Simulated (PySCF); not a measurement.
# Eu(SH)3: how settings move a single point

Aim: repeat the single point on relaxed Eu(SH)3 with altered settings, some of them bad on purpose. The structure is generated, not taken from experiment.

The runs use PySCF 2.14.0; TPSS, Eu lcecp-1-SVP with ECP52, S def2-SVP, H def2-SVP; scalar-relativistic core potentials, no spin–orbit coupling.

7 further runs of the same task are left out: 2 for a known fault of the program, 3 that didn't finish, 2 set aside as unsound or not needed.

### 1 The system as given

7 atoms, charge 0, spin multiplicity 1.

Bond lengths: Eu1–S2 2.632 Å, Eu1–S4 2.632 Å, Eu1–S6 2.632 Å, S2–H3 1.360 Å, S4–H5 1.360 Å, S6–H7 1.360 Å. Angles: S2–Eu1–S4 120.0°, S2–Eu1–S6 120.0°, S4–Eu1–S6 120.0°, Eu1–S2–H3 95.4°, Eu1–S4–H5 95.4°, Eu1–S6–H7 95.4°.

As a file:

```xyz
7

Eu    0.0000    0.0000    0.9233
S     2.5997    0.4072    0.9797
H     2.9350   -0.9112    0.9842
S    -1.6525    2.0477    0.9797
H    -0.6784    2.9974    0.9842
S    -0.9472   -2.4550    0.9797
H    -2.2566   -2.0862    0.9842
```

Formal oxidation states: Eu +3. Each metal's 6 4f electrons lie in its core potential, so multiplicities, spins and levels count the valence alone. An earlier session relaxed this geometry at TPSS, Eu lcecp-1-SVP with ECP52, S def2-SVP, H def2-SVP (singlet, point group C3).

The sound run used a (50, 194) grid (finer on f atoms), a threshold of 1e-8 and at most 55 cycles, and ended at -1231.554880 Eh.

### 2 Try 1

run.py (the lines that set the calculation)

```python
mol = gto.M(atom='''
Eu     0.00000     0.00000     0.92330
S      2.59965     0.40724     0.97972
H      2.93498    -0.91121     0.98418
S     -1.65250     2.04774     0.97972
H     -0.67836     2.99738     0.98418
S     -0.94715    -2.45498     0.97972
H     -2.25662    -2.08617     0.98417''',
    basis={'Eu': 'lcecp-1-SVP', 'S': 'def2-SVP', 'H': 'def2-SVP'},
    ecp={'Eu': 'lcecp-1-SVP'},
    charge=0, spin=0)
mf = dft.RKS(mol, xc='TPSS')
mf.grids.atom_grid = (50, 194)  # f atoms: unpruned, at least (60, 302)
mf = mf.density_fit()  # fitting sets: Eu AutoAux, S def2-universal-JKFIT, H def2-universal-JKFIT
mf.conv_tol = 1e-08; mf.max_cycle = 55
mf.kernel(dm0)  # dm0: smeared density
```

Run with:

```bash
$ OMP_NUM_THREADS=2 python run.py
```

Standard output:

```text
init E= -1231.4575787557
  HOMO = -0.238823650778915  LUMO = -0.102198650090038  gap/eV = 3.71776
cycle= 1 E= -1231.54759441782  delta_E= -0.09  |g|= 0.131  |ddm|= 0.361
  HOMO = -0.222146392463083  LUMO = -0.132404463662628  gap/eV = 2.44200
cycle= 2 E= -1231.50352992672  delta_E= 0.0441  |g|= 0.364  |ddm|= 0.736
  HOMO = -0.229235452414025  LUMO = -0.10768224519008  gap/eV = 3.30763
cycle= 3 E= -1231.55481609475  delta_E= -0.0513  |g|= 0.0142  |ddm|= 0.52
  HOMO = -0.23125268291727  LUMO = -0.108944830481054  gap/eV = 3.32817
cycle= 4 E= -1231.55486700697  delta_E= -5.09e-05  |g|= 0.00551  |ddm|= 0.025
  HOMO = -0.231014130915995  LUMO = -0.108264449816517  gap/eV = 3.34019
cycle= 5 E= -1231.55487939878  delta_E= -1.24e-05  |g|= 0.000726  |ddm|= 0.00879
  HOMO = -0.231006930008342  LUMO = -0.108242364200127  gap/eV = 3.34059
cycle= 6 E= -1231.55487959211  delta_E= -1.93e-07  |g|= 8.97e-05  |ddm|= 0.000959
  HOMO = -0.23100762314573  LUMO = -0.108237334842336  gap/eV = 3.34075
cycle= 7 E= -1231.554879594  delta_E= -1.89e-09  |g|= 5.42e-05  |ddm|= 0.00019
  HOMO = -0.231007780368969  LUMO = -0.108239035991406  gap/eV = 3.34071
Extra cycle  E= -1231.55487959161  delta_E= 2.39e-09  |g|= 9.55e-05  |ddm|= 0.000231
converged SCF energy = -1231.55487959161
```

It took 5.8 s on 2 threads of Arm Neoverse V1, shared host.

Changed: the starting guess (smeared density). It converges in 7 cycles, at the sound run's energy within 0.001 eV, with a largest force component of 0.01 eV/Å. The result survives the change.

### 3 Try 2

Edit run.py (the lines that set the calculation) of step 2 so:

```diff
@@ -12,5 +12,5 @@
 mf = dft.RKS(mol, xc='TPSS')
-mf.grids.atom_grid = (50, 194)  # f atoms: unpruned, at least (60, 302)
+mf.grids.atom_grid = (30, 86)  # f atoms: unpruned
 mf = mf.density_fit()  # fitting sets: Eu AutoAux, S def2-universal-JKFIT, H def2-universal-JKFIT
 mf.conv_tol = 1e-08; mf.max_cycle = 55
-mf.kernel(dm0)  # dm0: smeared density
+mf.kernel(dm0)  # dm0: free metal ions and neutral atoms
```

Run with:

```bash
$ OMP_NUM_THREADS=2 python run.py
```

Standard output:

```text
init E= -1245.22647414758
  HOMO = -0.223158283446364  LUMO = -0.132137197441825  gap/eV = 2.47681
cycle= 1 E= -1231.40404388778  delta_E= 13.8  |g|= 0.897  |ddm|= 3.25
  HOMO = -0.282150902249678  LUMO = -0.0570678530440587  gap/eV = 6.12482
cycle= 2 E= -1231.21754487948  delta_E= 0.186  |g|= 0.946  |ddm|= 2.35
  HOMO = -0.22405049991523  LUMO = -0.135151369731062  gap/eV = 2.41907
cycle= 3 E= -1231.49126676983  delta_E= -0.274  |g|= 0.401  |ddm|= 1.99
  HOMO = -0.226147002887949  LUMO = -0.0992550616103536  gap/eV = 3.45291
cycle= 4 E= -1231.55326012546  delta_E= -0.062  |g|= 0.0486  |ddm|= 0.65
  HOMO = -0.232831154582075  LUMO = -0.110683130489324  gap/eV = 3.32382
cycle= 5 E= -1231.55422163878  delta_E= -0.000962  |g|= 0.0164  |ddm|= 0.128
  HOMO = -0.231044833007226  LUMO = -0.108450488407122  gap/eV = 3.33596
cycle= 6 E= -1231.55432461308  delta_E= -0.000103  |g|= 0.00443  |ddm|= 0.03
  HOMO = -0.231154367355473  LUMO = -0.108297407901194  gap/eV = 3.34311
cycle= 7 E= -1231.55433165241  delta_E= -7.04e-06  |g|= 0.000394  |ddm|= 0.006
  HOMO = -0.231150545259572  LUMO = -0.108241891626026  gap/eV = 3.34451
cycle= 8 E= -1231.55433171066  delta_E= -5.82e-08  |g|= 0.000141  |ddm|= 0.000751
  HOMO = -0.231146131997166  LUMO = -0.10824091409183  gap/eV = 3.34442
cycle= 9 E= -1231.55433171682  delta_E= -6.17e-09  |g|= 5.45e-05  |ddm|= 0.000266
  HOMO = -0.231144767975774  LUMO = -0.108246221273284  gap/eV = 3.34424
Extra cycle  E= -1231.55433171433  delta_E= 2.49e-09  |g|= 9.66e-05  |ddm|= 0.000233
converged SCF energy = -1231.55433171433
```

It took 4.3 s on 2 threads of Arm Neoverse V1, shared host.

Changed: the integration grid, to (30, 86). It converges in 9 cycles, +0.015 eV from the sound run, with a largest force component of 0.23 eV/Å. The setting is unsound, so these numbers aren't the compound's.

### 4 Try 3

run.py (the lines that set the calculation)

```python
mol = gto.M(atom='''
Eu     0.00000     0.00000     0.86791
S      2.44367     0.38280     0.92094
H      2.75888    -0.85654     0.92513
S     -1.55335     1.92488     0.92094
H     -0.63766     2.81753     0.92512
S     -0.89032    -2.30768     0.92094
H     -2.12123    -1.96100     0.92512''',
    basis={'Eu': 'lcecp-1-SVP', 'S': 'def2-SVP', 'H': 'def2-SVP'},
    ecp={'Eu': 'lcecp-1-SVP'},
    charge=0, spin=0)
mf = dft.RKS(mol, xc='TPSS')
mf.grids.atom_grid = (50, 194)  # f atoms: unpruned, at least (60, 302)
mf = mf.density_fit()  # fitting sets: Eu AutoAux, S def2-universal-JKFIT, H def2-universal-JKFIT
mf.conv_tol = 1e-08; mf.max_cycle = 55
mf.kernel(dm0)  # dm0: free metal ions and neutral atoms
```

Run with:

```bash
$ OMP_NUM_THREADS=2 python run.py
```

Standard output:

```text
init E= -1245.46586351427
  HOMO = -0.23486395234725  LUMO = -0.129204234971624  gap/eV = 2.87515
cycle= 1 E= -1231.3805664493  delta_E= 14.1  |g|= 0.884  |ddm|= 3.35
  HOMO = -0.268455339419212  LUMO = -0.045960947548199  gap/eV = 6.05438
cycle= 2 E= -1231.20042963325  delta_E= 0.18  |g|= 0.947  |ddm|= 2.29
  HOMO = -0.232225633803867  LUMO = -0.120123115576643  gap/eV = 3.05046
cycle= 3 E= -1231.48677828875  delta_E= -0.286  |g|= 0.33  |ddm|= 1.88
  HOMO = -0.231544497089024  LUMO = -0.0900811423179704  gap/eV = 3.84941
cycle= 4 E= -1231.52735013633  delta_E= -0.0406  |g|= 0.0414  |ddm|= 0.536
  HOMO = -0.237755075391489  LUMO = -0.0984178768035697  gap/eV = 3.79156
cycle= 5 E= -1231.52799216811  delta_E= -0.000642  |g|= 0.0124  |ddm|= 0.101
  HOMO = -0.236115093242317  LUMO = -0.0970709541393227  gap/eV = 3.78358
cycle= 6 E= -1231.52804274981  delta_E= -5.06e-05  |g|= 0.00289  |ddm|= 0.022
  HOMO = -0.236162775868372  LUMO = -0.096917929050079  gap/eV = 3.78905
cycle= 7 E= -1231.52804564052  delta_E= -2.89e-06  |g|= 0.000281  |ddm|= 0.00414
  HOMO = -0.236161306132609  LUMO = -0.0968836737306198  gap/eV = 3.78994
cycle= 8 E= -1231.52804566909  delta_E= -2.86e-08  |g|= 8.41e-05  |ddm|= 0.0005
  HOMO = -0.236156050019042  LUMO = -0.096883490363382  gap/eV = 3.78980
cycle= 9 E= -1231.52804567145  delta_E= -2.36e-09  |g|= 1.15e-05  |ddm|= 0.000112
  HOMO = -0.236156681104817  LUMO = -0.0968868294231733  gap/eV = 3.78973
Extra cycle  E= -1231.52804567129  delta_E= 1.56e-10  |g|= 2.29e-05  |ddm|= 5.14e-05
converged SCF energy = -1231.52804567129
```

It took 6.6 s on 2 threads of Arm Neoverse V1, shared host.

Changed: the scale of all coordinates (0.94). It converges in 9 cycles, +0.730 eV from the sound run, with a largest force component of 3.03 eV/Å. The setting is unsound, so these numbers aren't the compound's.

### 5 Try 4

run.py (the lines that set the calculation)

```python
mol = gto.M(atom='''
Eu     0.00000     0.00000     0.92330
S      2.59965     0.40724     0.97972
H      2.93498    -0.91121     0.98418
S     -1.65250     2.04774     0.97972
H     -0.67836     2.99738     0.98418
S     -0.94715    -2.45498     0.97972
H     -2.25662    -2.08617     0.98417''',
    basis={'Eu': 'lcecp-1-SVP', 'S': 'def2-SVP', 'H': 'def2-SVP'},
    ecp={'Eu': 'lcecp-1-SVP'},
    charge=0, spin=0)
mf = dft.RKS(mol, xc='TPSS')
mf.grids.atom_grid = (50, 194)  # f atoms: unpruned, at least (60, 302)
mf = mf.density_fit()  # fitting sets: Eu AutoAux, S def2-universal-JKFIT, H def2-universal-JKFIT
mf.conv_tol = 1e-08; mf.max_cycle = 74
mf.kernel(dm0)  # dm0: core Hamiltonian
```

Run with:

```bash
$ OMP_NUM_THREADS=2 python run.py
```

Standard output:

```text
init E= -1212.97112827764
  HOMO = 0.0983609326115654  LUMO = 0.1042557947841  gap/eV = 0.16041
cycle= 1 E= -1213.36024770953  delta_E= -0.389  |g|= 5.56  |ddm|= 27.2
cycle= 2 E= -1192.49477252456  delta_E= 20.9  |g|= 6.11  |ddm|= 18.4
  HOMO = -0.423267935202998  LUMO = -0.382188879491057  gap/eV = 1.11782
cycle= 3 E= -1220.77964216484  delta_E= -28.3  |g|= 4.74  |ddm|= 13.2
  HOMO = -0.0656389024713208  LUMO = -0.0497666654460643  gap/eV = 0.43191
cycle= 4 E= -1228.84737996918  delta_E= -8.07  |g|= 2.04  |ddm|= 8.42
  HOMO = -0.077370315739992  LUMO = -0.0669923387844008  gap/eV = 0.28240
cycle= 5 E= -1222.6992003676  delta_E= 6.15  |g|= 3.79  |ddm|= 10.1
  HOMO = -0.207821302446884  LUMO = -0.0736006295760802  gap/eV = 3.65233
cycle= 6 E= -1231.13719718521  delta_E= -8.44  |g|= 1.05  |ddm|= 8.31
  HOMO = -0.214016097562465  LUMO = -0.0587339430210092  gap/eV = 4.22544
cycle= 7 E= -1231.33977446195  delta_E= -0.203  |g|= 0.725  |ddm|= 1.28
  HOMO = -0.227711279330599  LUMO = -0.0664948212466534  gap/eV = 4.38692
cycle= 8 E= -1231.46216092626  delta_E= -0.122  |g|= 0.471  |ddm|= 0.781
  HOMO = -0.197241758361306  LUMO = -0.111157068610609  gap/eV = 2.34248
cycle= 9 E= -1231.52771000179  delta_E= -0.0655  |g|= 0.234  |ddm|=  0.9
  HOMO = -0.220863864846938  LUMO = -0.0955304459192803  gap/eV = 3.41050
cycle= 10 E= -1231.54719221328  delta_E= -0.0195  |g|= 0.13  |ddm|= 0.412
  HOMO = -0.230989883933397  LUMO = -0.105140564474436  gap/eV = 3.42453
cycle= 11 E= -1231.5539727039  delta_E= -0.00678  |g|= 0.0484  |ddm|= 0.198
  HOMO = -0.23094464326498  LUMO = -0.109061805904993  gap/eV = 3.31660
cycle= 12 E= -1231.55481411897  delta_E= -0.000841  |g|= 0.0129  |ddm|= 0.0946
  HOMO = -0.230990386069792  LUMO = -0.108283899869608  gap/eV = 3.33901
cycle= 13 E= -1231.55487536072  delta_E= -6.12e-05  |g|= 0.00333  |ddm|= 0.0205
  HOMO = -0.230993454470264  LUMO = -0.108210624014305  gap/eV = 3.34109
cycle= 14 E= -1231.55487947252  delta_E= -4.11e-06  |g|= 0.000526  |ddm|= 0.00542
  HOMO = -0.23101314197642  LUMO = -0.108237944308495  gap/eV = 3.34088
cycle= 15 E= -1231.55487958449  delta_E= -1.12e-07  |g|= 0.000171  |ddm|= 0.00108
  HOMO = -0.231007645525267  LUMO = -0.108236524273579  gap/eV = 3.34077
cycle= 16 E= -1231.55487959472  delta_E= -1.02e-08  |g|= 3.33e-05  |ddm|= 0.000273
  HOMO = -0.231007668870243  LUMO = -0.108237742138353  gap/eV = 3.34074
cycle= 17 E= -1231.5548795951  delta_E= -3.77e-10  |g|= 9.14e-06  |ddm|= 5.53e-05
  HOMO = -0.231008123876911  LUMO = -0.108237957675904  gap/eV = 3.34075
Extra cycle  E= -1231.55487959507  delta_E= 2.55e-11  |g|= 1.25e-05  |ddm|= 3.28e-05
converged SCF energy = -1231.55487959507
```

Wall time 9.3 s (2 threads of Arm Neoverse V1, shared host).

Changed: the starting guess (bare core Hamiltonian); the cycle limit is 74. It converges in 17 cycles, at the sound run's energy within 0.001 eV, with a largest force component of 0.01 eV/Å. The result survives the change.

### 6 Results

| run | changed | ending | energy change (eV) | cycles | time | usable |
| --- | --- | --- | --- | --- | --- | --- |
| 1 | the starting guess | converged | 0.000 | 7 | 5.8 s | yes |
| 2 | the integration grid | converged | +0.015 | 9 | 4.3 s | no |
| 3 | the scale of all coordinates | converged | +0.730 | 9 | 6.6 s | no |
| 4 | the starting guess | converged | 0.000 | 17 | 9.3 s | yes |

2 of 4 altered runs give a usable result. 2 ended normally with numbers unfit to quote.
